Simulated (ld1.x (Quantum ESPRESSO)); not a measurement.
# Ra: generating and testing a PAW potential

Aim: build the potential from the settings below, then test how well it stands in for the atom: other configurations, scattering, ghost states and the plane-wave cutoff that it needs.

Method: ld1.x (Quantum ESPRESSO) 7.5, PBE, scalar-relativistic.

**1. The design**

The settings as typed:

```json
{
  "element": "radium (Ra, Z = 88)",
  "type": "PAW",
  "frozen core": "[Xe] 4f14 5d10",
  "valence charge": "10",
  "reference configuration": "6s2 6p6 6d0 7s2 7p0",
  "partial waves": "6s (bound): rcut 2.20, rcutus 2.50 bohr; 7s (bound): rcut 2.20, rcutus 2.50 bohr; 6p (bound): rcut 3.25, rcutus 3.90 bohr; 7p (bound, empty): rcut 3.25, rcutus 3.90 bohr; 6d (bound, empty): rcut 2.95, rcutus 3.30 bohr; 6d channel at 0.3 Ry: rcut 2.95, rcutus 3.30 bohr",
  "local potential": "all-electron potential smoothed inside 2.85 bohr (lloc = -1)",
  "core correction": "a·sin(br)/r model core inside 1.25 bohr",
  "augmentation charge": "PSQ, inside the norm-conserving radii"
}
```

The nodes and maxima of the atom's own shells, from an earlier all-electron run, set the scale for the radii.

All-electron outer shells of the reference configuration (PBE, scalar-relativistic, ld1.x):

```
shell  level (eV)  outermost node (bohr)  outermost maximum (bohr)
   5p     -159.62                   0.43                      0.77
   5d      -69.20                   0.46                      0.88
   6s      -34.97                   0.86                      1.53
   6p      -16.58                   0.98                      1.84
   7s       -3.28                   2.00                      4.10
   6d       -1.31                   1.22                      3.03
   7p       -1.01                   2.56                      5.74
```

**2. Generating the potential**

Ra.in reads:

```
 &input
   title='Ra', zed=88., rel=1, dft='PBE', iswitch=3,
   config='[Rn] 6d0 7s2 7p0',
   nld=3, rlderiv=4.25, eminld=-5.0, emaxld=5.0, deld=0.02
 /
 &inputp
   pseudotype=3, lpaw=.true., tm=.true., lloc=-1, rcloc=2.85,
   nlcc=.true., rcore=1.25,
   which_augfun='PSQ', rmatch_augfun_nc=.true.,
   file_pseudopw='Ra.UPF', file_wfcaegen='ae.wfc', file_wfcncgen='nc.wfc', file_beta='beta', file_chi='chi', file_wfcusgen='us.wfc'
 /
6
6S  1  0   2.00   0.00  2.20  2.50  0.0
7S  2  0   2.00   0.00  2.20  2.50  0.0
6P  2  1   6.00   0.00  3.25  3.90  0.0
7P  3  1   0.00   0.00  3.25  3.90  0.0
6D  3  2   0.00   0.00  2.95  3.30  0.0
6D  3  2   0.00   0.30  2.95  3.30  0.0
 &test
   configts(1)='6s2 6p6 6d0 7s2 7p0'
 /
```

On the command line:

```console
$ ld1.x < Ra.in > Ra.out
```

The output, Ra.out (without the banner and most projector matrices):

```text
     Program LD1 v.7.5
     --------------------------- All-electron run ----------------------------

     Ra
     scalar relativistic calculation

     atomic number is 88.00
     dft =PBE   lsd =0 sic =0 latt =0  beta=0.20 tr2=1.0E-14
     Exchange-correlation= PBE
                           (   1   4   3   4   0   0   0)
     mesh =1287 r(mesh) =  99.25211 a.u. xmin = -7.00 dx = 0.01250
     1 Ry =  13.60569312 eV, c = 137.03599908

     n l     nl                  e(Ry)          e(Ha)          e(eV)
     1 0     1S 1( 2.00)     -7661.8001     -3830.9000   -104244.1007
     2 0     2S 1( 2.00)     -1408.0449      -704.0224    -19157.4268
     2 1     2P 1( 6.00)     -1185.7713      -592.8857    -16133.2409
     3 0     3S 1( 2.00)      -349.2708      -174.6354     -4752.0714
     3 1     3P 1( 6.00)      -286.8596      -143.4298     -3902.9231
     4 0     4S 1( 2.00)       -85.6922       -42.8461     -1165.9011
     4 1     4P 1( 6.00)       -65.2820       -32.6410      -888.2063
     3 2     3D 1(10.00)      -229.1484      -114.5742     -3117.7227
     5 0     5S 1( 2.00)       -17.8199        -8.9100      -242.4524
     5 1     5P 1( 6.00)       -11.7318        -5.8659      -159.6188
     4 2     4D 1(10.00)       -43.5338       -21.7669      -592.3069
     6 0     6S 1( 2.00)        -2.5699        -1.2850       -34.9655
     5 2     5D 1(10.00)        -5.0862        -2.5431       -69.2018
     4 3     4F 1(14.00)       -20.0286       -10.0143      -272.5029
     6 1     6P 1( 6.00)        -1.2185        -0.6093       -16.5790
     6 2     6D 1( 0.00)        -0.0964        -0.0482        -1.3116
     7 0     7S 1( 2.00)        -0.2412        -0.1206        -3.2814
     7 1     7P 1( 0.00)        -0.0741        -0.0371        -1.0087

     final scf error:  9.0E-16 reached in  35 iterations

     Etot =  -49948.629694 Ry,  -24974.314847 Ha, -679585.727526 eV

     Ekin =   57794.692121 Ry,   28897.346060 Ha,  786336.845134 eV
     Encl = -125675.026770 Ry,  -62837.513385 Ha,-1709895.847462 eV
     Eh   =   18804.243937 Ry,    9402.121968 Ha,  255844.772416 eV
     Exc  =    -872.538981 Ry,    -436.269491 Ha,  -11871.497613 eV

     normalization and overlap integrals

     s(1S/1S) =  1.000000  <r> =   0.0145  <r2> =    0.0003  r(max) =   0.0087
     s(2S/2S) =  1.000000  <r> =   0.0612  <r2> =    0.0044  r(max) =   0.0516
     s(2P/2P) =  1.000000  <r> =   0.0564  <r2> =    0.0039  r(max) =   0.0438
     s(3S/3S) =  1.000000  <r> =   0.1578  <r2> =    0.0285  r(max) =   0.1455
     s(3P/3P) =  1.000000  <r> =   0.1611  <r2> =    0.0301  r(max) =   0.1474
     s(4S/4S) =  1.000000  <r> =   0.3438  <r2> =    0.1333  r(max) =   0.3239
     s(4P/4P) =  1.000000  <r> =   0.3687  <r2> =    0.1543  r(max) =   0.3448
     s(3D/3D) =  1.000000  <r> =   0.1463  <r2> =    0.0250  r(max) =   0.1207
     s(5S/5S) =  1.000000  <r> =   0.7314  <r2> =    0.5980  r(max) =   0.6857
     s(5P/5P) =  1.000000  <r> =   0.8256  <r2> =    0.7653  r(max) =   0.7673
     s(4D/4D) =  1.000000  <r> =   0.3842  <r2> =    0.1700  r(max) =   0.3491
     s(6S/6S) =  1.000000  <r> =   1.6739  <r2> =    3.1346  r(max) =   1.5260
     s(5D/5D) =  1.000000  <r> =   0.9957  <r2> =    1.1296  r(max) =   0.8804
     s(4F/4F) =  1.000000  <r> =   0.3877  <r2> =    0.1772  r(max) =   0.3081
     s(6P/6P) =  1.000000  <r> =   2.0958  <r2> =    4.9617  r(max) =   1.8407
     s(6D/6D) =  1.000000  <r> =   4.3018  <r2> =   22.5470  r(max) =   3.0349
     s(7S/7S) =  1.000000  <r> =   4.7377  <r2> =   25.3693  r(max) =   4.0966
     s(7P/7P) =  1.000000  <r> =   6.9204  <r2> =   54.6808  r(max) =   5.7412

     ------------------------ End of All-electron run ------------------------

     --------------------- Generating PAW atomic setup --------------------

      Generating local potential from pseudized AE potential:
      Matching radius rcloc =   2.8500

      Local pseudo, rcloc= 2.851 Estimated cut-off energy=     3.09 Ry

      Computing core charge for nlcc:

       r > 1.27 : true rho core
       r < 1.27 : rho core = a sin(br)/r    a=  16.07  b=   2.11

      Integrated core pseudo-charge :  12.66
      Wfc-us  6S rcutus= 2.516  Estimated cut-off energy=     8.64 Ry
      Wfc-us  7S rcutus= 2.516  Estimated cut-off energy=    17.03 Ry
      Wfc-us  6P rcutus= 3.946  Estimated cut-off energy=     5.68 Ry
      Wfc-us  7P rcutus= 3.946  Estimated cut-off energy=    10.63 Ry
      Wfc-us  6D rcutus= 3.312  Estimated cut-off energy=    10.18 Ry
      Wfc-us  6D rcutus= 3.312  Estimated cut-off energy=    11.24 Ry

     Required augmentation: PSQ   radius:    3.900000

     Q pseudized with Bessel functions
     Expected ecutrho=      58.9542 due to l1=  0   l2=  1

     Estimated PAW energy = -910.797069 Ryd

     The PAW screened D coefficients
     4.11879     1.62525     0.00000     0.00000     0.00000     0.00000
     1.62525     0.60927     0.00000     0.00000     0.00000     0.00000
     0.00000     0.00000    -0.48372     0.60102     0.00000     0.00000
     0.00000     0.00000     0.60102     0.57051     0.00000     0.00000
     0.00000     0.00000     0.00000     0.00000     0.09571     0.09073
     0.00000     0.00000     0.00000     0.00000     0.09073     0.08841

     The PAW descreened D coefficients (US)
    -0.44997    -0.35335     0.00000     0.00000     0.00000     0.00000
    -0.35335    -0.22620     0.00000     0.00000     0.00000     0.00000
     0.00000     0.00000     1.53333    -0.06170     0.00000     0.00000
     0.00000     0.00000    -0.06170    -1.42535     0.00000     0.00000
     0.00000     0.00000     0.00000     0.00000     0.12558     0.11380
     0.00000     0.00000     0.00000     0.00000     0.11380     0.10797

     ------------------- End of pseudopotential generation -------------------

     [... the all-electron block is printed once more ...]


     Computing logarithmic derivative in   4.22675
     Computing logarithmic derivative in   4.22675
     Computing the partial wave expansion
     R is outside the sphere for l=    0 j= 0.00
     R is outside the sphere for l=    0 j= 0.00
     R is outside the sphere for l=    1 j= 0.00
     R is outside the sphere for l=    1 j= 0.00
     R is outside the sphere for l=    2 j= 0.00
     R is outside the sphere for l=    2 j= 0.00

     ---------------------- Testing the pseudopotential ----------------------

     Ra
     scalar relativistic calculation

     atomic number is 88.00   valence charge is 10.00
     dft = SLA  PW   PBX  PBC   lsd =0 sic =0 latt =0  beta=0.20 tr2=1.0E-14
     mesh =1287 r(mesh) =  99.25211 xmin = -7.00 dx = 0.01250

     n l     nl             e AE (Ry)        e PS (Ry)    De AE-PS (Ry)
     1 0     6S   1( 2.00)       -2.56992       -2.56995        0.00003
     2 1     6P   1( 6.00)       -1.21853       -1.21854        0.00001
     3 2     6D   1( 0.00)       -0.09640       -0.09640       -0.00000
     2 0     7S   1( 2.00)       -0.24118       -0.24117       -0.00001
     3 1     7P   1( 0.00)       -0.07414       -0.07415        0.00001

     eps = 3.6E-15  iter =  8

     Etot =  -49948.629694 Ry,  -24974.314847 Ha, -679585.727526 eV
     Etotps =  -910.797066 Ry,    -455.398533 Ha,  -12392.025371 eV

     Ekin =     103.160005 Ry,      51.580003 Ha,    1403.563374 eV
     Encl =    -178.733317 Ry,     -89.366659 Ha,   -2431.790664 eV
     Ehrt =      37.315015 Ry,      18.657508 Ha,     507.696646 eV
     Ecxc =    -872.538769 Ry,    -436.269384 Ha,  -11871.494728 eV
     (Ecc =     -21.017760 Ry,     -10.508880 Ha,    -285.961196 eV)

     ---------------------- End of pseudopotential test ----------------------
```

Run time: 1.4 s. Hardware: 1 thread of Neoverse-V1, shared host. (Generation and the later configuration tests together.)

All-electron and pseudo partial waves u(r) = r·R(r), from the program's wave files:

| r (bohr) | 7p AE | 7p PS |
| --- | --- | --- |
| 0.195 | 0.0171 | 0.0238 |
| 0.390 | 0.0215 | 0.0914 |
| 0.585 | -0.0973 | 0.1919 |
| 0.780 | -0.0819 | 0.3094 |
| 0.975 | 0.0076 | 0.4253 |
| 1.170 | 0.0972 | 0.5219 |
| 1.365 | 0.1563 | 0.5847 |
| 1.560 | 0.1806 | 0.6047 |
| 1.755 | 0.1755 | 0.5798 |
| 1.950 | 0.1490 | 0.5142 |
| 2.145 | 0.1086 | 0.4174 |
| 2.340 | 0.0601 | 0.3021 |
| 2.535 | 0.0081 | 0.1816 |
| 2.730 | -0.0444 | 0.0673 |
| 2.925 | -0.0953 | -0.0326 |
| 3.120 | -0.1434 | -0.1140 |
| 3.315 | -0.1880 | -0.1776 |
| 3.510 | -0.2287 | -0.2264 |
| 3.705 | -0.2654 | -0.2652 |
| 3.900 | -0.2980 | -0.2980 |
| 4.095 | -0.3266 | -0.3266 |
| 4.290 | -0.3513 | -0.3513 |
| 4.485 | -0.3722 | -0.3722 |
| 4.680 | -0.3893 | -0.3893 |
| 4.875 | -0.4031 | -0.4031 |
| 5.070 | -0.4135 | -0.4135 |

**3. Transferability test**

Ra.test.in reads:

```
 &input
   title='Ra', zed=88., rel=1, dft='PBE', iswitch=2,
   config='[Rn] 6d0 7s2 7p0'
 /
 &test
   file_pseudo='Ra.UPF', nconf=8,
   configts(1)='6s2 6p6 6d0 7s2 7p0',
   configts(2)='6s2 6p6 6d0 7s1 7p0',
   configts(3)='6s2 6p6 6d0 7s0 7p0',
   configts(4)='6s2 6p6 6d0 7s1.5 7p0',
   configts(5)='6s2 6p6 6d0 7s0 7p1',
   configts(6)='6s2 6p6 6d0.5 7s1.5 7p0',
   configts(7)='6s2 6p6 6d1 7s1 7p0',
   configts(8)='6s2 6p6 6d0 7s1 7p1'
 /
```

On the command line:

```console
$ ld1.x < Ra.test.in > Ra.test.out
```

Ra.test.out, the pseudopotential blocks:

```text
     ---------------------- Testing the pseudopotential ----------------------

     Ra
     scalar relativistic calculation

     atomic number is 88.00   valence charge is 10.00
     dft =SLA  PW   PBX  PBC   lsd =0 sic =0 latt =0  beta=0.20 tr2=1.0E-14
     mesh =1287 r(mesh) =  99.25211 xmin = -7.00 dx = 0.01250

     n l     nl             e AE (Ry)        e PS (Ry)    De AE-PS (Ry)
     1 0     6S   1( 2.00)       -2.56992       -2.56995        0.00003
     2 1     6P   1( 6.00)       -1.21853       -1.21854        0.00001
     3 2     6D   1( 0.00)       -0.09640       -0.09640       -0.00000
     2 0     7S   1( 2.00)       -0.24118       -0.24117       -0.00001
     3 1     7P   1( 0.00)       -0.07414       -0.07415        0.00001

     eps = 3.6E-15  iter =  8

     Etot =  -49948.629694 Ry,  -24974.314847 Ha, -679585.727526 eV
     Etotps =  -910.797066 Ry,    -455.398533 Ha,  -12392.025371 eV

     Ekin =     103.160005 Ry,      51.580003 Ha,    1403.563374 eV
     Encl =    -178.733317 Ry,     -89.366659 Ha,   -2431.790664 eV
     Ehrt =      37.315015 Ry,      18.657508 Ha,     507.696646 eV
     Ecxc =    -872.538769 Ry,    -436.269384 Ha,  -11871.494728 eV
     (Ecc =     -21.017760 Ry,     -10.508880 Ha,    -285.961196 eV)

     ---------------------- End of pseudopotential test ----------------------
```

7 tests gave no usable energy difference (6s2 6p6 6d0 7s1 7p0; 6s2 6p6 6d0 7s0 7p0; 6s2 6p6 6d0 7s1.5 7p0; 6s2 6p6 6d0 7s0 7p1; others); the test run stopped with "negative rho".

**4. Does it scatter like the atom?**

Taken from the files of the generation run. The phase is arctan(r·u′/u) with u = r·R, unwrapped, with energies in Ry. A pole is an energy at which the radial function vanishes at the test radius. The pseudo phase is shifted by a multiple of π to meet the all-electron one at the reference energy. Levels narrower than the energy grid can be missing from the poles. Left out: s, p, where the overlap operator is not positive , so their phases aren't trusted. The last column is the largest difference on the grid between −1 and +1 Ry.

| channel | radius (bohr) | reference (Ry) | poles AE | poles PS | window around the reference with phases within 0.05 rad (Ry) | largest difference near zero (rad) |
| --- | --- | --- | --- | --- | --- | --- |
| d | 4.23 | -0.10 | 0.32, 3.10 | 0.32, 2.96 | below 3.7 | 0.001 |

Phases (rad) along the scan:

| E (Ry) | d AE | d PS |
| --- | --- | --- |
| -5.00 | 1.464 | 1.464 |
| -4.48 | 1.457 | 1.457 |
| -3.96 | 1.450 | 1.450 |
| -3.44 | 1.441 | 1.441 |
| -2.92 | 1.429 | 1.429 |
| -2.40 | 1.413 | 1.413 |
| -1.88 | 1.391 | 1.391 |
| -1.36 | 1.354 | 1.354 |
| -0.84 | 1.276 | 1.276 |
| -0.32 | 0.882 | 0.882 |
| 0.20 | -1.484 | -1.484 |
| 0.72 | -1.750 | -1.750 |
| 1.24 | -2.163 | -2.170 |
| 1.76 | -4.191 | -4.217 |
| 2.28 | -4.571 | -4.583 |
| 2.80 | -4.675 | -4.689 |
| 3.32 | -4.736 | -4.763 |
| 3.84 | -4.795 | -4.870 |
| 4.36 | -4.890 | -5.583 |
| 4.88 | -5.265 | -7.630 |

**5. Cutoff and ghost test in a Bessel basis**

This step uses the generator's waves and projectors in a separate script. Basis: spherical Bessel functions vanishing at 20 bohr, q² up to the cutoff; potential fixed at the reference.

No cutoffs are read. The overlap operator is not positive in s, p (lowest eigenvalue -2.228), so the test is not defined there. The ghost test is not conclusive.

**6. Outcome**

| quantity | value |
| --- | --- |
| cutoffs | not determined |
| bound ghosts | not determined |
| configuration tests | no usable energy difference |
| largest phase difference near zero energy, channels read | 0.001 rad |
| lowest eigenvalue of the overlap (Bessel basis) | -2.228 (s) |
| density cutoff estimated by the generator | 59 Ry |

What this shows: The overlap operator is not positive definite in s, p, so a plane-wave run would break down once the basis is large enough. The test run broke off, so later configurations gave nothing; no test gave an energy difference. No cutoffs are read. Ghosts could not be judged. Near zero energy the phases of the channels with partial waves that could be evaluated agree within 0.001 rad. These are tests on the free atom; a crystal test is still owed.
